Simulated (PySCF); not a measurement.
# H₂Rh radical: EPR parameters, part 2 of 2

PySCF 2.14.0. Atoms count from 0. The steps go on from the part before.

### Step 6. EPR parameters: BHandHLYP/pcH-1 Rh:dyall-v2z (BHandHLYP), spin–orbit

Job settings and geometry (Å):

```
{"job": {"kind": "hepr", "xc": "BHandHLYP", "basis": {"default": "pcH-1", "Rh": "dyall-v2z"}, "rel": "so"}, "charge": 0, "multiplicity": 2}
Rh    -0.014066     0.767908    -0.007873
H     -0.982075    -0.409566    -0.016410
H      1.012918    -0.358527    -0.007704
```

Method: BHandHLYP/pcH-1 Rh:dyall-v2z EPR parameters from three collinear SCF solutions, X2C with spin-orbit coupling, screened-nuclear two-electron part, Gaussian nuclei, gas phase.

Log:

```text
spin-free SCF
coarse grid: 13120 points
cycle   1  E = -4784.3068307236  dE =  9.106e-02  |g| = 1.363e+00  |ddm| = 1.082e+00
cycle   2  E = -4783.2518314623  dE =  1.055e+00  |g| = 2.609e+00  |ddm| = 1.777e+00
cycle   3  E = -4784.8068187492  dE = -1.555e+00  |g| = 1.764e-01  |ddm| = 1.022e+00
cycle   4  E = -4784.8215976712  dE = -1.478e-02  |g| = 7.777e-02  |ddm| = 1.473e-01
cycle   5  E = -4784.8242887213  dE = -2.691e-03  |g| = 2.257e-02  |ddm| = 6.241e-02
cycle   6  E = -4784.8249402062  dE = -6.515e-04  |g| = 9.234e-03  |ddm| = 3.290e-02
cycle   7  E = -4784.8251916786  dE = -2.515e-04  |g| = 4.814e-03  |ddm| = 2.090e-02
cycle   8  E = -4784.8253042840  dE = -1.126e-04  |g| = 2.785e-03  |ddm| = 1.513e-02
cycle   9  E = -4784.8253657703  dE = -6.149e-05  |g| = 1.425e-03  |ddm| = 1.460e-02
cycle  10  E = -4784.8253861574  dE = -2.039e-05  |g| = 7.247e-04  |ddm| = 9.683e-03
cycle  11  E = -4784.8253906756  dE = -4.518e-06  |g| = 5.165e-04  |ddm| = 3.504e-03
final grid: 24968 points
cycle  12  E = -4784.8253289599  dE = -1.612e-06  |g| = 4.395e-04  |ddm| = 1.055e-03
cycle  13  E = -4784.8253297787  dE = -8.189e-07  |g| = 3.808e-04  |ddm| = 8.976e-04
cycle  14  E = -4784.8253304064  dE = -6.276e-07  |g| = 3.515e-04  |ddm| = 8.230e-04
cycle  15  E = -4784.8253317798  dE = -1.373e-06  |g| = 1.859e-04  |ddm| = 2.758e-03
cycle  16  E = -4784.8253320218  dE = -2.420e-07  |g| = 8.826e-05  |ddm| = 1.202e-03
cycle  17  E = -4784.8253320642  dE = -4.239e-08  |g| = 5.105e-05  |ddm| = 4.189e-04
cycle  18  E = -4784.8253320888  dE = -2.456e-08  |g| = 2.299e-05  |ddm| = 4.190e-04
cycle  19  E = -4784.8253320901  dE = -1.355e-09  |g| = 7.268e-06  |ddm| = 7.701e-05
converged SCF energy = -4784.8253320901
two-component SCF, magnetisation along principal axis 1
cycle   1  E = -4784.4911665512  dE = -4.784e+03  |FDS-SDF| = 6.315e+01
cycle   2  E = -4785.2379330685  dE = -7.468e-01  |FDS-SDF| = 4.434e-01
cycle   3  E = -4785.2391324538  dE = -1.199e-03  |FDS-SDF| = 2.124e-02
cycle   4  E = -4785.2393470938  dE = -2.146e-04  |FDS-SDF| = 1.085e-02
cycle   5  E = -4785.2395054925  dE = -1.584e-04  |FDS-SDF| = 9.773e-03
cycle   6  E = -4785.2396465923  dE = -1.411e-04  |FDS-SDF| = 8.192e-03
cycle   7  E = -4785.2399762745  dE = -3.297e-04  |FDS-SDF| = 5.875e-03
cycle   8  E = -4785.2401215717  dE = -1.453e-04  |FDS-SDF| = 4.681e-03
cycle   9  E = -4785.2402842958  dE = -1.627e-04  |FDS-SDF| = 2.733e-03
cycle  10  E = -4785.2403421921  dE = -5.790e-05  |FDS-SDF| = 1.342e-03
cycle  11  E = -4785.2403509338  dE = -8.742e-06  |FDS-SDF| = 7.563e-04
cycle  12  E = -4785.2403523533  dE = -1.420e-06  |FDS-SDF| = 5.658e-04
cycle  13  E = -4785.2403532831  dE = -9.297e-07  |FDS-SDF| = 4.700e-04
cycle  14  E = -4785.2403543435  dE = -1.060e-06  |FDS-SDF| = 3.822e-04
cycle  15  E = -4785.2403553057  dE = -9.623e-07  |FDS-SDF| = 2.970e-04
cycle  16  E = -4785.2403559563  dE = -6.505e-07  |FDS-SDF| = 2.180e-04
cycle  17  E = -4785.2403563026  dE = -3.463e-07  |FDS-SDF| = 1.526e-04
cycle  18  E = -4785.2403564454  dE = -1.428e-07  |FDS-SDF| = 9.475e-05
cycle  19  E = -4785.2403564932  dE = -4.780e-08  |FDS-SDF| = 6.090e-05
cycle  20  E = -4785.2403565033  dE = -1.006e-08  |FDS-SDF| = 5.060e-05
converged, E = -4785.2403565033
two-component SCF, magnetisation along principal axis 2
cycle   1  E = -4784.4911665512  dE = -4.784e+03  |FDS-SDF| = 6.315e+01
cycle   2  E = -4785.2379330000  dE = -7.468e-01  |FDS-SDF| = 4.434e-01
cycle   3  E = -4785.2391321303  dE = -1.199e-03  |FDS-SDF| = 2.123e-02
cycle   4  E = -4785.2393464157  dE = -2.143e-04  |FDS-SDF| = 1.084e-02
cycle   5  E = -4785.2395043834  dE = -1.580e-04  |FDS-SDF| = 9.765e-03
cycle   6  E = -4785.2396450125  dE = -1.406e-04  |FDS-SDF| = 8.181e-03
cycle   7  E = -4785.2399728400  dE = -3.278e-04  |FDS-SDF| = 5.847e-03
cycle   8  E = -4785.2401163488  dE = -1.435e-04  |FDS-SDF| = 4.641e-03
cycle   9  E = -4785.2402745885  dE = -1.582e-04  |FDS-SDF| = 2.659e-03
cycle  10  E = -4785.2403281948  dE = -5.361e-05  |FDS-SDF| = 1.215e-03
cycle  11  E = -4785.2403352089  dE = -7.014e-06  |FDS-SDF| = 5.523e-04
cycle  12  E = -4785.2403358646  dE = -6.558e-07  |FDS-SDF| = 3.051e-04
cycle  13  E = -4785.2403360720  dE = -2.074e-07  |FDS-SDF| = 1.933e-04
cycle  14  E = -4785.2403361795  dE = -1.075e-07  |FDS-SDF| = 1.341e-04
cycle  15  E = -4785.2403362376  dE = -5.808e-08  |FDS-SDF| = 1.056e-04
cycle  16  E = -4785.2403362797  dE = -4.215e-08  |FDS-SDF| = 8.628e-05
cycle  17  E = -4785.2403363149  dE = -3.514e-08  |FDS-SDF| = 7.241e-05
cycle  18  E = -4785.2403363554  dE = -4.055e-08  |FDS-SDF| = 5.085e-05
cycle  19  E = -4785.2403363772  dE = -2.178e-08  |FDS-SDF| = 3.329e-05
converged, E = -4785.2403363772
two-component SCF, magnetisation along principal axis 3
cycle   1  E = -4784.4911665511  dE = -4.784e+03  |FDS-SDF| = 6.315e+01
cycle   2  E = -4785.2379317282  dE = -7.468e-01  |FDS-SDF| = 4.434e-01
cycle   3  E = -4785.2391285645  dE = -1.197e-03  |FDS-SDF| = 2.122e-02
cycle   4  E = -4785.2393398119  dE = -2.112e-04  |FDS-SDF| = 1.081e-02
cycle   5  E = -4785.2394943946  dE = -1.546e-04  |FDS-SDF| = 9.718e-03
cycle   6  E = -4785.2396312539  dE = -1.369e-04  |FDS-SDF| = 8.119e-03
cycle   7  E = -4785.2399458546  dE = -3.146e-04  |FDS-SDF| = 5.747e-03
cycle   8  E = -4785.2400807903  dE = -1.349e-04  |FDS-SDF| = 4.529e-03
cycle   9  E = -4785.2402249925  dE = -1.442e-04  |FDS-SDF| = 2.616e-03
cycle  10  E = -4785.2402748341  dE = -4.984e-05  |FDS-SDF| = 1.239e-03
cycle  11  E = -4785.2402820387  dE = -7.205e-06  |FDS-SDF| = 6.416e-04
cycle  12  E = -4785.2402829870  dE = -9.484e-07  |FDS-SDF| = 4.238e-04
cycle  13  E = -4785.2402834730  dE = -4.860e-07  |FDS-SDF| = 3.115e-04
cycle  14  E = -4785.2402838322  dE = -3.593e-07  |FDS-SDF| = 2.376e-04
cycle  15  E = -4785.2402840664  dE = -2.342e-07  |FDS-SDF| = 1.932e-04
cycle  16  E = -4785.2402842460  dE = -1.795e-07  |FDS-SDF| = 1.572e-04
cycle  17  E = -4785.2402843982  dE = -1.522e-07  |FDS-SDF| = 1.220e-04
cycle  18  E = -4785.2402845070  dE = -1.088e-07  |FDS-SDF| = 7.922e-05
cycle  19  E = -4785.2402845513  dE = -4.429e-08  |FDS-SDF| = 4.927e-05
cycle  20  E = -4785.2402845605  dE = -9.184e-09  |FDS-SDF| = 3.846e-05
converged, E = -4785.2402845605

g tensor 1.96045 2.78260 2.94969   isotropic 2.56425

Hyperfine (MHz)
atom isotope      a_iso        A1        A2        A3
  0  103Rh     -236.88    -262.24    -245.46    -202.94
  1     1H      -91.49    -125.47    -102.21     -46.77
  2     1H      -91.49    -125.48    -102.22     -46.77

Field gradients (au) and densities at the nuclei (bohr^-3)
atom        Vxx        Vyy        Vzz        centre      nuclear mean
  0 Rh    -0.0821    -0.6884     0.7705     119191.201     116851.942
  1 H     -0.0846    -0.0873     0.1719          0.409          0.409
  2 H     -0.0846    -0.0873     0.1719          0.409          0.409
without picture change
  0 Rh                           0.8559                    239811.367
```

It took 82 s on 1 thread of Arm Neoverse N1, shared host; peak memory 0.62 GiB.

Key values:

```tsv
quantity	value
g(iso)	2.5642
```

### Step 7. What came out

This closing draws on all 2 parts.

| quantity | value |
| --- | --- |
| point group | C2v |
| rotational constants (main isotopes) | 251.82, 192.52, 109.10 GHz |
| g(iso) (step 3, BP86/pcH-1 Rh:dyall-v2z (BP86), spin–orbit) | 2.2718 |
| a(iso) (step 3, BP86/pcH-1 Rh:dyall-v2z (BP86), spin–orbit) | 103Rh Rh0 -298.2, 1H H1 -37.4, 1H H2 -37.4 MHz |
| g(iso) (step 4, PBE/pcH-1 Rh:dyall-v2z (PBE), spin–orbit) | 2.2835 |
| a(iso) (step 4, PBE/pcH-1 Rh:dyall-v2z (PBE), spin–orbit) | 103Rh Rh0 -290.6, 1H H2 -38.9, 1H H1 -38.9 MHz |
| g(iso) (step 5, B3LYP/pcH-1 Rh:dyall-v2z (B3LYP), spin–orbit) | 2.4939 |
| a(iso) (step 5, B3LYP/pcH-1 Rh:dyall-v2z (B3LYP), spin–orbit) | 103Rh Rh0 -282.4, 1H H1 -50.8, 1H H2 -50.8 MHz |
| g(iso) (step 6, BHandHLYP/pcH-1 Rh:dyall-v2z (BHandHLYP), spin–orbit) | 2.5642 |
| a(iso) (step 6, BHandHLYP/pcH-1 Rh:dyall-v2z (BHandHLYP), spin–orbit) | 103Rh Rh0 -236.9, 1H H1 -91.5, 1H H2 -91.5 MHz |

Relaxing lowered the energy by 0.030 eV in 2 steps; the close pair that moved most is Rh0–H2, from 1.487 to 1.524 Å.
